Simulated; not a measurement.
# WO: a scan of the volume, part 2 of 2

The task, for WO: follow energy and moments against volume.

DFT r2SCAN+U, scalar-relativistic, plane waves, PAW. The steps go on from the part before.

## 4. V/V0 = 1, start: ferromagnetic

Contents of input.yaml:

```yaml
crystal:
  lattice:
    - [3.2945539581, 1.0e-10, 0.0]
    - [-1.6472769791, 2.8531674218, 0.0]
    - [0.0, 0.0, 5.6595328502]
  atoms:
    - { symbol: W, position: [0.0, 0.0, 0.0], spin: 1.0 }
    - { symbol: W, position: [0.0, 0.0, 0.5], spin: 1.0 }
    - { symbol: O, position: [0.3333333333, 0.6666666667, 0.25] }
    - { symbol: O, position: [0.6666666667, 0.3333333333, 0.75] }
basis:
  ecutwfc: 500
kpoints:
  mp_grid: { grid: [12, 12, 8] }
hamiltonian:
  xc: r2scan
  hubbard: { sites: [{ species: W, l: d, u_eff: 6.2 }] }
scf:
  occupations: { method: gaussian, width: 0.1 }
output:
  forces: true
  stress: true
  eigenvalues: true
  populations: true
  write_density: true
  write_potential: true
  elf: true
  volumetric_format: npy
magnetization:
  spin_polarized: true
```

Started as:

```bash
dft run input.yaml --threads 1 --pin off --max-ram 2560MiB --backend cpu --events-out ev --progress --plain --runs-dir out
```

The log of the run:

```text
Warning: RAYON_NUM_THREADS=1 ignored (pool sized by the plan → 1); use --threads N
W: projections on atomic orbitals take those of the free atom [Kr 4d10 4f14] 5s2 5p6 5d4 6s2, of charge +0.00 (hamiltonian.pseudopotentials.projection_atoms); the dataset's partial waves leave at most 6.5e-5 of an orbital's norm unspanned inside its sphere
O: projections on atomic orbitals take those of the free atom [He] 2s2 2p4, of charge +0.00 (hamiltonian.pseudopotentials.projection_atoms); the dataset's partial waves leave at most 1.9e-8 of an orbital's norm unspanned inside its sphere
Engine: dft, x86_64-unknown-linux-gnu
Pseudopotentials: kind: paw
Pseudopotential: W, paw, valence charge 14, recommended cutoff 500 eV (meta_gga), W.paw
Pseudopotential: O, paw, valence charge 6, recommended cutoff 500 eV (meta_gga), O.paw
Functional definition: r2SCAN
  parameter k0 = 0.174
  parameter k1 = 0.065
  parameter a1 = 4.9479
  exchange = r2scan_x(k0 = k0, k1 = k1, a1 = a1)
  correlation = r2scan_c
Crystal: 4 atoms, lattice volume = 53.199 Å³
Basis set: ecut = 500 eV, 1305 PW (Γ), exchange–correlation on 100×100×180 points (64 copies of the dense FFT grid, shifted against one another)
Bands: 26, of which v1, the nominal top of the filled ones, is band 20 counted from 1 (19 counted from 0)
Symmetry: 24 space group operations
Space group: P63/mmc (ITA 194), of the structure as read, at distance tolerance 3.8e-5 Å
Magnetic group: BNS 194.263 (UNI 1493), of the structure as read, at distance tolerance 3.8e-5 Å
k-points: 95 of 1152
Non-local potential: W, projectors of the file, l = 0: 3, l = 1: 2, l = 2: 2, l = 3: 1
Non-local potential: O, projectors of the file, l = 0: 2, l = 1: 2, l = 2: 1
PAW form: soft (Blöchl's): semilocal exchange-correlation on the pseudo side does not see the compensation charge
PAW frozen core: W, regenerated for the run's functional (the file was generated under x = pbe(κ = 0.804, μ = 0.2195149727645171), c = pbe(β = 0.06672455060314922))
PAW frozen core: O, regenerated for the run's functional (the file was generated under x = pbe(κ = 0.804, μ = 0.2195149727645171), c = pbe(β = 0.06672455060314922))
PAW one-centre angular grid: W, 590 points (default); XC on 160 Gauss nodes
PAW one-centre angular grid: O, 302 points (default); XC on 160 Gauss nodes
Initial density: superposition of atomic densities (chi_scale 0.1, normalization cell, long waves kept (reshape's long-wave potential 0.00 eV rms))
Starting moments: Σ|m| = 2 μB on 2 of 4 sites
Initial wavefunctions: pseudopotential atomic-orbital guess
Functional: x = r2scan, c = r2scan; τ floored in thin density (d = 2e-4 eV/Å³)
iter 1 solved again at ethr=1.15e-3 eV; its pass at ethr=3.10e-3 eV (dr2=4.62e-1 eV) is discarded
SCF iter   1: F=—  HF=-21909.324935 eV  |F-HF|=—  |Δ(HF+E_count)|=         —  Δρ=3.44e-2 (↑3.44e-2 ↓3.43e-2)  dr2=4.62e-1  dr2_τ=7.09e-2  dr2_m=2.65e-1  M=3.254 μB ∫|m|=3.257 μB  β_m=1.00  ethr=1.15e-3  ⟨swp⟩=1.0  Hψ=26910  notcnv=0
preconditioner: auto → Kerker (q_TF=auto, 2.602 Å⁻¹)  [metal: Δε(μ)=0.010 eV  Ē_g=9.401 eV  σ=0.100 eV  W_gap=0.06  n_scr=22 (ndim 8)  ℏωp=24.9 eV  f_vac=0.000  D(μ)=4.95/eV (n_scr^D=66)]
spin=Collinear: Kerker preconditioning applied to the charge; magnetization (m = ρ↑ − ρ↓) channel mixes plain (no charge-response kernel on spin).
SCF iter   2: F=—  HF=-21911.660510 eV  |F-HF|=—  |Δ(HF+E_count)|=    2.34e0  Δρ=3.83e-2 (↑3.83e-2 ↓2.35e-2)  dr2=4.28e-1  dr2_τ=2.64e-2  dr2_m=2.17e-1  M=4.379 μB ∫|m|=4.387 μB  β_m=1.00  ethr=1.15e-3  ⟨swp⟩=2.1  Hψ=9507  notcnv=0  κ⁻¹=1.0e0(r=1)
SCF iter   3: F=—  HF=-21913.626600 eV  |F-HF|=—  |Δ(HF+E_count)|=    1.97e0  Δρ=3.18e-2 (↑3.18e-2 ↓2.14e-2)  dr2=5.17e-1  dr2_τ=1.64e-2  dr2_m=1.05e-1  M=5.205 μB ∫|m|=5.212 μB  β_m=1.00  ethr=1.07e-3  ⟨swp⟩=3.0  Hψ=10623  notcnv=0  defer=156  κ⁻¹=2.3e-1(r=2)
SCF iter   4: F=—  HF=-21914.970285 eV  |F-HF|=—  |Δ(HF+E_count)|=    1.34e0  Δρ=3.26e-2 (↑3.26e-2 ↓2.25e-2)  dr2=7.33e-1  dr2_τ=1.05e-2  dr2_m=3.27e-2  M=5.498 μB ∫|m|=5.508 μB  β_m=1.00  ethr=1.07e-3  ⟨swp⟩=2.4  Hψ=7436  notcnv=0  defer=168  κ⁻¹=5.7e-2(r=3)
SCF iter   5: F=—  HF=-21915.941950 eV  |F-HF|=—  |Δ(HF+E_count)|=   9.72e-1  Δρ=2.34e-2 (↑2.34e-2 ↓1.94e-2)  dr2=4.96e-1  dr2_τ=4.10e-3  dr2_m=4.37e-3  M=5.455 μB ∫|m|=5.467 μB  β_m=1.00  ethr=1.07e-3  ⟨swp⟩=2.1  Hψ=6695  notcnv=0  defer=182  κ⁻¹=1.4e-2(r=4)
SCF iter   6: F=—  HF=-21916.462731 eV  |F-HF|=—  |Δ(HF+E_count)|=   5.21e-1  Δρ=1.76e-2 (↑1.76e-2 ↓1.60e-2)  dr2=2.74e-1  dr2_τ=2.91e-3  dr2_m=2.16e-3  M=5.301 μB ∫|m|=5.314 μB  β_m=0.30  ethr=1.07e-3  ⟨swp⟩=2.0  Hψ=6424  notcnv=0  defer=207  κ⁻¹=5.5e-3(r=5)
SCF iter   7: F=—  HF=-21916.753675 eV  |F-HF|=—  |Δ(HF+E_count)|=   2.91e-1  Δρ=1.62e-2 (↑1.62e-2 ↓1.59e-2)  dr2=2.35e-1  dr2_τ=2.59e-3  dr2_m=4.06e-3  M=5.178 μB ∫|m|=5.191 μB  β_m=0.30  ethr=6.84e-4  ⟨swp⟩=1.2  Hψ=5768  notcnv=0  defer=206  κ⁻¹=6.3e-4(r=6)
SCF iter   8: F=—  HF=-21916.913795 eV  |F-HF|=—  |Δ(HF+E_count)|=   1.60e-1  Δρ=1.27e-2 (↑1.22e-2 ↓1.27e-2)  dr2=1.29e-1  dr2_τ=1.65e-3  dr2_m=4.57e-3  M=5.101 μB ∫|m|=5.114 μB  β_m=0.30  ethr=5.88e-4  ⟨swp⟩=1.8  Hψ=6028  notcnv=0  defer=209  κ⁻¹=1.2e-4(r=7)
SCF iter   9: F=—  HF=-21917.021485 eV  |F-HF|=—  |Δ(HF+E_count)|=   1.08e-1  Δρ=1.22e-2 (↑1.17e-2 ↓1.22e-2)  dr2=1.27e-1  dr2_τ=1.44e-3  dr2_m=4.45e-3  M=5.040 μB ∫|m|=5.052 μB  β_m=0.30  ethr=3.23e-4  ⟨swp⟩=1.2  Hψ=5668  notcnv=0  defer=237  κ⁻¹=2.0e-5(r=8)
[... 8 lines left out ...]
spin-set hold released at iteration 16 (site moments' squared step at or under half its running peak, from the soft ceiling on): the magnetisation degrees of freedom join the quasi-Newton model from the next iteration; the mixer history was flushed
[... 4 lines left out ...]
SCF iter  21: F=—  HF=-21917.211423 eV  |F-HF|=—  |Δ(HF+E_count)|=   1.10e-3  Δρ=4.12e-4 (↑3.76e-4 ↓4.12e-4)  dr2=2.87e-4  dr2_τ=2.62e-6  dr2_m=1.30e-6  M=4.717 μB ∫|m|=4.727 μB  β_m=1.20  ethr=1.27e-6  ⟨swp⟩=2.4  Hψ=7861  notcnv=0  defer=245  κ⁻¹=3.8e-3(r=5)
SCF iter  22: F=—  HF=-21917.211679 eV  |F-HF|=—  |Δ(HF+E_count)|=   2.56e-4  Δρ=1.67e-4 (↑1.40e-4 ↓1.67e-4)  dr2=3.61e-5  dr2_τ=7.08e-7  dr2_m=2.62e-6  M=4.703 μB ∫|m|=4.713 μB  β_m=1.20  ethr=7.19e-7  ⟨swp⟩=2.3  Hψ=8342  notcnv=0  defer=245  κ⁻¹=1.4e-3(r=6)
SCF iter  23: F=—  HF=-21917.211679 eV  |F-HF|=—  |Δ(HF+E_count)|=   8.47e-7  Δρ=1.05e-4 (↑1.05e-4 ↓1.04e-4)  dr2=1.46e-5  dr2_τ=2.90e-7  dr2_m=1.31e-7  M=4.698 μB ∫|m|=4.708 μB  β_m=1.20  ethr=9.03e-8  ⟨swp⟩=2.2  Hψ=7844  notcnv=0  defer=248  κ⁻¹=4.7e-4(r=7)
SCF iter  24: F=—  HF=-21917.211690 eV  |F-HF|=—  |Δ(HF+E_count)|=   1.09e-5  Δρ=5.38e-5 (↑5.38e-5 ↓5.11e-5)  dr2=3.90e-6  dr2_τ=8.00e-8  dr2_m=1.74e-7  M=4.700 μB ∫|m|=4.710 μB  β_m=1.20  ethr=3.64e-8  ⟨swp⟩=2.1  Hψ=6227  notcnv=0  defer=248  κ⁻¹=2.3e-4(r=8)
SCF iter  25: F=—  HF=-21917.211692 eV  |F-HF|=—  |Δ(HF+E_count)|=   1.60e-6  Δρ=2.07e-5 (↑2.07e-5 ↓2.02e-5)  dr2=5.95e-7  dr2_τ=1.50e-8  dr2_m=4.55e-9  M=4.701 μB ∫|m|=4.711 μB  β_m=1.20  ethr=9.75e-9  ⟨swp⟩=2.3  Hψ=7371  notcnv=0  defer=248  κ⁻¹=8.3e-5(r=8)
SCF iter  26: F=—  HF=-21917.211692 eV  |F-HF|=—  |Δ(HF+E_count)|=   3.31e-7  Δρ=1.50e-5 (↑1.44e-5 ↓1.50e-5)  dr2=2.73e-7  dr2_τ=7.35e-9  dr2_m=1.26e-9  M=4.701 μB ∫|m|=4.711 μB  β_m=1.20  ethr=1.49e-9  ⟨swp⟩=1.9  Hψ=5552  notcnv=0  defer=248  κ⁻¹=5.3e-5(r=8)
SCF iter  27: F=-21917.211693 eV  HF=-21917.211693 eV  |F-HF|=1.86e-8  |Δ(HF+E_count)|=   3.43e-7  Δρ=4.24e-6 (↑3.91e-6 ↓4.24e-6)  dr2=1.54e-8  dr2_τ=6.85e-10  dr2_m=1.83e-9  M=4.701 μB ∫|m|=4.711 μB  ethr=2.50e-10  ⟨swp⟩=10.0  Hψ=33424  notcnv=0
SCF 1 converged in 27 iterations: F = -21917.211693 eV  dr2 = 1.54e-8
Symmetry: 4 space group operations
k-points: 320 of 1152
Initial density: read from a saved state, or passed on in memory by an earlier SCF of this step, an earlier step, the calling program or the single point that the run made first
Starting moments: Σ|m| = 2 μB on 2 of 4 sites; this step starts from the density that it was given
Initial wavefunctions: those read from a saved state, or passed on in memory by an earlier step or the calling program
iter 1 solved again at ethr=3.85e-11 eV; its pass at ethr=2.50e-6 eV (dr2=1.54e-8 eV) is discarded
SCF iter   1: F=-21917.211693 eV  HF=-21917.211693 eV  |F-HF|=1.87e-8  |Δ(HF+E_count)|=         —  Δρ=4.25e-6 (↑3.92e-6 ↓4.25e-6)  dr2=1.54e-8  dr2_τ=6.87e-10  dr2_m=1.86e-9  M=4.701 μB ∫|m|=4.711 μB  ethr=3.85e-11  ⟨swp⟩=1.0  Hψ=84856  notcnv=0
preconditioner: auto → Kerker (q_TF=auto, 2.602 Å⁻¹)  [metal: Δε(μ)=0.009 eV  Ē_g=11.642 eV  σ=0.100 eV  W_gap=0.05  n_scr=22 (ndim 8)  ℏωp=24.9 eV  f_vac=0.000  D(μ)=0.90/eV (n_scr^D=2)]
spin=Collinear: Kerker preconditioning applied to the charge; magnetization (m = ρ↑ − ρ↓) channel mixes plain (no charge-response kernel on spin).
SCF iter   2: F=-21917.211693 eV  HF=-21917.211693 eV  |F-HF|=7.37e-9  |Δ(HF+E_count)|=   2.62e-8  Δρ=2.22e-6 (↑2.22e-6 ↓1.94e-6)  dr2=9.29e-9  dr2_τ=2.56e-10  dr2_m=1.02e-10  M=4.701 μB ∫|m|=4.711 μB  ethr=3.85e-11  ⟨swp⟩=1.0  Hψ=69442  notcnv=0
SCF 2 converged in 2 iterations: F = -21917.211693 eV  dr2 = 9.29e-9
this state was not tested for a lower state beside it, because the mixer in use, unlike msr1, does not test its closes by its own steps (another_mixer; see scf.mixing.algorithm and scf.lower_state_search)
SCF converged after 27 iterations
Magnetization: 4.7012 μB (22.3506 up, 17.6494 down)
Absolute magnetization: 4.7117 μB (∫|ρ↑−ρ↓|, with the PAW one-centre terms)
Spin contamination: 0.0178 ħ² per cell (⟨S²⟩ above its minimum at these occupations)
Per-site moments (μB) at R_I (Å): [(1.40374746244557, 0.977888050794802), (1.4037474624455701, 0.977888050794802), (0.13623914714843116, 0.977888050794802), (0.13623914714843116, 0.977888050794802)]
Free energy (F): -21917.211693 eV
Harris-Foulkes:  -21917.211693 eV  (|F-HF|=1.86e-8)
Internal energy: -21917.207209 eV  (E = F + TS)
E sigma→0 (E₀):  -21917.209451 eV
Entropy (-TS):   -0.004484 eV (-1.121 meV/atom)
Fermi energy:    17.067041 eV
--- Per-component energies (eV) ---
  E_band       = -324.264896
  E_kinetic    = 1256.137609
  E_local      = -2106.319137  (includes V_loc(G=0)·N_el)
  E_nonlocal   = 106.039330
  E_hartree    = 732.910031
  E_xc         = -641.308909
  E_vxc        = -725.490434  (∫ρ·V_xc dr)
  E_hubbard    = 5.333559  (on-site DFT+U / exact-exchange correction)
  E_vhub       = -16.982750  (the Hubbard potential's part of the band-sum identity)
  E_paw        = -17509.085275  (= ΣΔE_a)
  E_vpaw       = -343.479297  (= ΣTr[D̂ρ^β])
  E_aug_tail   = 0.001962  (compensation charges beyond the density's cutoff)
  E_vtau       = 40.006310  (kinetic-family band-sum trace: ∫τ·v_τ [+ j·A + Jᵃ·Aᵃ] dr)
  E_ewald      = -3759.676599
  E_core_change = -1.239779  (= ΣΔE_core)
  E_smearing   = -0.004484  (= −TS)
  E_closure    = 0.000000  (closes the sum)
  Σ components = -21917.211693   (vs F -21917.211693, Δ=0.00e0)
--- Forces (eV/Å), atoms counted from 1 ---
  atom   1  W      0.00000000     0.00000000     0.00000000
  atom   2  W      0.00000000     0.00000000     0.00000000
  atom   3  O     -0.00000000     0.00000000     0.00000000
  atom   4  O      0.00000000    -0.00000000    -0.00000000
  max |Σ_I F_I| component: 2.58e-29 eV/Å
--- Stress (GPa, compression-positive) ---
       -0.000219       0.000000       0.000000
        0.000000      -0.000219       0.000000
        0.000000       0.000000      -0.001201
  P = ⅓ Tr σ = -0.0005 GPa (-0.005 kbar)
--- Band table (eV; the first three rows and the last of 190) ---
  k-point 0 ↑: bands = ["-60.7230", "-60.7103", "-24.6495", "-24.6495", "-24.5834", "-24.5834", "-24.5042", "-23.7946", "-5.3994", "-4.5179", "6.0995", "8.7715", "9.1668", "9.1668", "11.2943", "11.4786", "11.4786", "11.5760", "11.5760", "11.8046", "11.8046", "13.4800", "15.8677", "19.5731", "19.6584", "19.6584"]
  k-point 1 ↑: bands = ["-60.7189", "-60.7083", "-24.6470", "-24.6470", "-24.5860", "-24.5860", "-24.4817", "-23.8255", "-5.3669", "-4.5533", "6.1907", "8.7538", "9.2145", "9.2145", "11.1161", "11.1161", "11.1562", "11.8396", "11.8396", "11.8698", "11.8698", "13.8469", "15.5457", "19.2475", "19.6356", "19.6356"]
  k-point 2 ↑: bands = ["-60.7099", "-60.7034", "-24.6398", "-24.6398", "-24.5932", "-24.5932", "-24.4149", "-23.9118", "-5.2742", "-4.6530", "6.4707", "8.5646", "9.3557", "9.3557", "10.6856", "10.6856", "11.1582", "11.9344", "11.9344", "12.0967", "12.0967", "14.6560", "14.7255", "18.5094", "19.6059", "19.6059"]
  k-point 94 ↓: bands = ["-59.7089", "-59.7089", "-23.1550", "-23.1550", "-23.1467", "-23.1467", "-23.1274", "-23.1274", "-4.1689", "-4.1689", "9.6376", "9.6376", "9.8757", "9.8757", "10.3479", "10.3479", "15.6396", "15.6396", "19.6625", "19.6625", "20.2557", "20.2557", "20.2985", "20.2985", "22.6557", "22.6557"]
Occupation matrices written to <dir>
--- Löwdin populations: 4 sites ---
  site symbol       q [e]    m [muB]
     0      W     13.0315     2.2371
     1      W     13.0315     2.2371
     2      O      6.8752     0.1071
     3      O      6.8752     0.1071
  spilling = 0.004664 (of n_electrons = 40.000000)
Error: SIGTERM received: cancelled ahead of the end of the searches for a lower state and the checks behind the self-consistent cycle: the result that stood is reported, with what was made of it, and may lie above the state on which the run would have ended. A resume of <dir> goes on from the state saved last, or from a result that was left at `state.next`, and makes the searches and checks that nothing else bars: give the resume the same folder of runs
Name the folder of runs with --runs-dir
```

It took 68 s on 1 thread of Intel Xeon 6975P-C (Granite Rapids), shared host.

The SCF converged, but the job hit its time limit in the analysis after it, so its record is incomplete and it isn't used below.

Stopped at the time limit and not shown: V/V0 = 0.8; V/V0 = 0.96; V/V0 = 1.04; V/V0 = 1.1; V/V0 = 1.18.

## 5. What came out

The summary covers parts 1 to 2.

| quantity | value |
| --- | --- |
| volume: V/V0 = 0.86 | pressure 35.7 GPa, no gap on the mesh, moments W +1.28 (×2), O +0.17 (×2) μB |
| volume: V/V0 = 0.92 | pressure 17.1 GPa, no gap on the mesh, moments W +1.34 (×2), O +0.16 (×2) μB |
| volume: V/V0 = 1 | stopped at the time limit |

What this shows: Too few runs ended for a comparison; the rows stand as single results. The magnetic state reached may not be the lowest one. The runs treat W without spin-orbit coupling.
